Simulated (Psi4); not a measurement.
**B2PLYP/def2-SVPD (core potential, density fitting for correlation) run of H2Te2**

What is the vertical ionisation energy of H2Te2 at B2PLYP/def2-SVPD (core potential, density fitting for correlation)? 

The results are computed with Psi4 1.11.

### Step 1. The structure to begin with

H2Te2 has 4 atoms, charge 0, and is taken as a singlet. Geometry: a GFN2-xTB relaxation, a rough one for these elements and not checked as a minimum.

Bond lengths: Te1–Te2 2.688 Å, Te1–H3 1.648 Å, Te2–H4 1.650 Å. Angles: Te1–Te2–H4 94.5°, Te2–Te1–H3 94.1°.

### Step 2. The energy at B2PLYP/def2-SVPD (core potential, density fitting for correlation)

Input file input.json:

```json
{
 "schema_name": "qcschema_input",
 "schema_version": 1,
 "molecule": {
  "schema_name": "qcschema_molecule",
  "schema_version": 2,
  "symbols": ["Te", "Te", "H", "H"],
  "geometry": [0.00672743, 2.05348979, -1.83532091, -0.39601101, -2.71154912, -0.12200072, -1.82696832, 3.24267554, 0.38333094, 2.2162519, -2.58461622, 1.57399068],
  "molecular_charge": 0,
  "molecular_multiplicity": 1,
  "fix_symmetry": "c1",
  "fix_com": true,
  "fix_orientation": true
 },
 "driver": "energy",
 "model": {
  "method": "b2plyp",
  "basis": "def2-SVPD"
 },
 "keywords": {
  "puream": true,
  "e_convergence": 1e-09,
  "d_convergence": 1e-08,
  "scf_type": "pk",
  "dft_radial_points": 99,
  "dft_spherical_points": 590,
  "num_frozen_docc": 8
 }
}
```

Started as:

```sh
psi4 --qcschema input.json -n 1 --memory 1600MB
```

stdout:

```text
[...]
    !!!  WARNING: ECP capability is in beta. Please check occupations closely.  !!!
[...]
  Running in c1 symmetry.
[...]
  Nuclear repulsion =  136.735826534023573
[...]
  Multiplicity = 1
[...]
  Nalpha       = 25
  Nbeta        = 25
[...]
    Number of basis functions: 86
[...]
   @RKS iter   1:  -535.82823719757369   -3.07188e+00   1.18463e-02 ADIIS/DIIS
[...]
   @RKS iter  12:  -536.59354168699497   -3.06954e-12   3.23279e-09 DIIS
[...]
    Orbital Energies [Eh]
    ---------------------
    Doubly Occupied:
       1A     -6.635541     2A     -6.635409     3A     -4.704586
       4A     -4.704305     5A     -4.699974     6A     -4.699832
       7A     -4.689259     8A     -4.689121     9A     -1.765771
      10A     -1.761042    11A     -1.760759    12A     -1.759797
      13A     -1.750639    14A     -1.750394    15A     -1.746520
      16A     -1.746236    17A     -1.745485    18A     -1.744120
      19A     -0.765493    20A     -0.671711    21A     -0.433148
      22A     -0.412768    23A     -0.346690    24A     -0.276959
      25A     -0.271642
[...]
  @RKS Final Energy:  -536.59354168699497
   => Energetics <=
    Nuclear Repulsion Energy =            136.7358265340235732
    One-Electron Energy =               -1208.0031530997255231
    Two-Electron Energy =                 555.0070987841547776
    DFT Exchange-Correlation Energy =     -20.3333139054477563
    Empirical Dispersion Energy =           0.0000000000000000
    VV10 Nonlocal Energy =                  0.0000000000000000
    Total Energy =                       -536.5935416869949677
[...]
 Multipole Moments:
 ------------------------------------------------------------------------------------
     Multipole            Electronic (a.u.)      Nuclear  (a.u.)        Total (a.u.)
 ------------------------------------------------------------------------------------
 L = 1.  Multiply by 2.5417464519 to convert [e a0] to [Debye]
 Dipole X            :          8.9770760           -8.9535223            0.0235537
 Dipole Y            :         15.1792593          -15.1353646            0.0438947
 Dipole Z            :         45.1367729          -45.0183975            0.1183754
 Magnitude           :                                                    0.1284300
[...]
```

The result, in JSON:

```text
{
 "driver": "energy",
 "model": {
  "method": "b2plyp",
  "basis": "def2-SVPD"
 },
 "success": true,
 "return_result": -536.6800614185953,
 "properties": {
  "calcinfo_nbasis": 86,
  "calcinfo_nmo": 86,
  "calcinfo_nalpha": 25,
  "calcinfo_nbeta": 25,
  "calcinfo_natom": 4,
  "nuclear_repulsion_energy": 136.73582653402357,
  "return_energy": -536.6800614185953,
  "scf_one_electron_energy": -1208.0031530997255,
  "scf_two_electron_energy": 555.0070987841548,
  "scf_xc_energy": -20.333313905447756,
  "scf_dipole_moment": [0.023553678012691037, 0.043894672496449516, 0.11837541122525863],
  "scf_total_energy": -536.593541686995,
  "scf_iterations": 12
 }
}
```

Wall time 12 s (1 thread of Intel Xeon Platinum 8259CL at 2.50GHz (Skylake/Cascade Lake), shared host); peak memory 0.81 GiB.

### Step 3. The doublet cation

Input file h2te2_ase.py:

```python
import numpy as np
from ase.calculators.psi4 import Psi4
from ase import Atoms

atoms = Atoms(['Te', 'Te', 'H', 'H'], positions=[
    [0.003560, 1.086660, -0.971210],
    [-0.209560, -1.434890, -0.064560],
    [-0.966790, 1.715950, 0.202850],
    [1.172790, -1.367720, 0.832920],
])
calc = Psi4(atoms=atoms, method='b2plyp', basis='def2-SVPD', memory='1600MB', num_threads=1, charge=1, multiplicity=2, label='calc', reference='uks')
calc.psi4.set_options({'puream': True, 'e_convergence': 1e-09, 'd_convergence': 1e-08, 'scf_type': 'pk', 'dft_radial_points': 99, 'dft_spherical_points': 590, 'num_frozen_docc': 8, 'maxiter': 200})
atoms.calc = calc

print(f'energy: {atoms.get_potential_energy():.6f} eV')
```

Started as:

```sh
python h2te2_ase.py
```

calc.dat:

```text
[...]
    !!!  WARNING: ECP capability is in beta. Please check occupations closely.  !!!
[...]
  Running in c1 symmetry.
[...]
  Nuclear repulsion =  136.735826485874554
[...]
  Multiplicity = 2
[...]
  Nalpha       = 25
  Nbeta        = 24
[...]
    Number of basis functions: 86
[...]
   @UKS iter   1:  -535.76956568437015   -2.92578e+00   9.93883e-03 ADIIS/DIIS
[...]
   @UKS iter  21:  -536.28307275241787    2.72848e-12   5.91100e-09 DIIS
[...]
   @S^2 Observed:                7.589034478E-01
[...]
    Orbital Energies [Eh]
    ---------------------
    Alpha Occupied:
       1A     -6.874191     2A     -6.872827     3A     -4.939961
       4A     -4.938746     5A     -4.935840     6A     -4.934457
       7A     -4.933334     8A     -4.931814     9A     -1.999148
      10A     -1.994897    11A     -1.993634    12A     -1.992745
      13A     -1.991054    14A     -1.989865    15A     -1.987787
      16A     -1.987013    17A     -1.986176    18A     -1.985346
      19A     -1.001182    20A     -0.905263    21A     -0.651896
      22A     -0.629501    23A     -0.569005    24A     -0.510778
      25A     -0.509071
    Alpha Virtual:
[...]
  @UKS Final Energy:  -536.28307275241787
   => Energetics <=
    Nuclear Repulsion Energy =            136.7358264858745542
    One-Electron Energy =               -1196.4091482688122596
    Two-Electron Energy =                 543.5936852973486566
    DFT Exchange-Correlation Energy =     -20.2034362668287528
    Empirical Dispersion Energy =           0.0000000000000000
    VV10 Nonlocal Energy =                  0.0000000000000000
    Total Energy =                       -536.2830727524178656
[...]
 Multipole Moments:
 ------------------------------------------------------------------------------------
     Multipole            Electronic (a.u.)      Nuclear  (a.u.)        Total (a.u.)
 ------------------------------------------------------------------------------------
 L = 1.  Multiply by 2.5417464519 to convert [e a0] to [Debye]
 Dipole X            :         -0.5814195            0.6287247            0.0473052
 Dipole Y            :         -0.9688018            1.0628194            0.0940176
 Dipole Z            :         -2.9347614            3.1612338            0.2264724
 Magnitude           :                                                    0.2497335
[...]
```

The script printed:

```text
energy: -14595.305422 eV
```

Wall time 26 s (1 thread of Intel Xeon Platinum 8259CL at 2.50GHz (Skylake/Cascade Lake), shared host); peak memory 0.82 GiB.

### Step 4. Outcome

Level: B2PLYP/def2-SVPD (core potential, density fitting for correlation), 8 core orbitals frozen.

| quantity | value |
| --- | --- |
| singlet H2Te2: total energy | -536.68006 Eh |
| singlet H2Te2: HOMO energy (SCF part's orbitals) | -7.39 eV |
| singlet H2Te2: LUMO energy (SCF part's orbitals) | -1.12 eV |
| singlet H2Te2: HOMO–LUMO gap (SCF part's orbitals) | 6.27 eV |
| doublet cation: total energy | -536.36759 Eh |
| doublet cation: HOMO energy (SCF part's orbitals) (highest over α and β) | -12.46 eV |
| doublet cation: LUMO energy (SCF part's orbitals) (lowest over α and β) | -9.53 eV |
| doublet cation: ⟨S²⟩ | 0.759 |
| vertical ionisation energy (to the doublet cation) | 8.503 eV |

Removing an electron at fixed nuclei costs 8.50 eV (820 kJ/mol). The negative HOMO energy of the first species, 7.39 eV, lies 1.11 eV below that difference.
